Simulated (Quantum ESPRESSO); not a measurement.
Wanted: the native input for a Quantum ESPRESSO 7.5 run.

```
Task                : single point
Functional          : PBE
Potentials or basis : SSSP 1.3 efficiency PBE
Cutoff              : 952 eV
Density cutoff      : 7619 eV
k mesh              : 6 × 6 × 5
Occupations         : fermi-dirac, width 0.05 eV
Spin                : no spin polarisation
Mixing beta         : 0.5
Most SCF iterations : 120
SCF threshold       : 1.4e-09 Ry
```

The system is Ga6As.

```
Ga As
1.0
     4.88878    0.00000    0.00000
    -2.44439    4.23380    0.00000
     0.00000    0.00000    5.28661
Ga As
6 1
Direct
  0.33290 0.00000 0.50000
  0.66710 0.00000 0.50000
  0.00000 0.33290 0.50000
  0.00000 0.66710 0.50000
  0.66710 0.66710 0.50000
  0.33290 0.33290 0.50000
  0.00000 0.00000 0.00000
```

The cell was built by a generator and needn't be a form met in nature.

The input as run:

pw.in

```
&CONTROL
  calculation = 'scf'
  prefix = 'pwscf'
  outdir = './tmp'
  pseudo_dir = './pseudo'
  tprnfor = .true.
  tstress = .true.
  disk_io = 'nowf'
/
&SYSTEM
  ibrav = 0
  nat = 7
  ntyp = 2
  ecutwfc = 70
  ecutrho = 560
  nbnd = 54
  occupations = 'smearing'
  smearing = 'fd'
  degauss = 0.00367493
/
&ELECTRONS
  conv_thr = 1.4d-09
  electron_maxstep = 120
  mixing_beta = 0.5
/
ATOMIC_SPECIES
Ga    69.7230 Ga.pbe-dn-kjpaw_psl.1.0.0.UPF
As    74.9216 As.pbe-n-rrkjus_psl.0.2.UPF
CELL_PARAMETERS angstrom
   4.8887757000    0.0000000000    0.0000000000
  -2.4443878500    4.2338039500    0.0000000000
   0.0000000000    0.0000000000    5.2866125900
ATOMIC_POSITIONS crystal
Ga     0.3328968300    0.0000000000    0.5000000000
Ga     0.6671031700    0.0000000000    0.5000000000
Ga     0.0000000000    0.3328968300    0.5000000000
Ga     0.0000000000    0.6671031700    0.5000000000
Ga     0.6671031700    0.6671031700    0.5000000000
Ga     0.3328968300    0.3328968300    0.5000000000
As     0.0000000000    0.0000000000    0.0000000000
K_POINTS automatic
6 6 5 0 0 0
```

Potentials or basis: SSSP 1.3 efficiency PBE.

Run with:

```sh
$ OMP_NUM_THREADS=1 pw.x -in pw.in > pw.out
```

It gave:

```
Pressure               : 252.4 GPa
Largest force          : 0.910 eV/Å
Band gap on the k mesh : none (metal or under the smearing width)
```

Caveat: the pressure on the cell as given is tens of GPa.

Run time: 4 min on 1 thread of AMD EPYC 7R13 Processor (Zen 3) (shared host), peak memory 0.75 GiB.
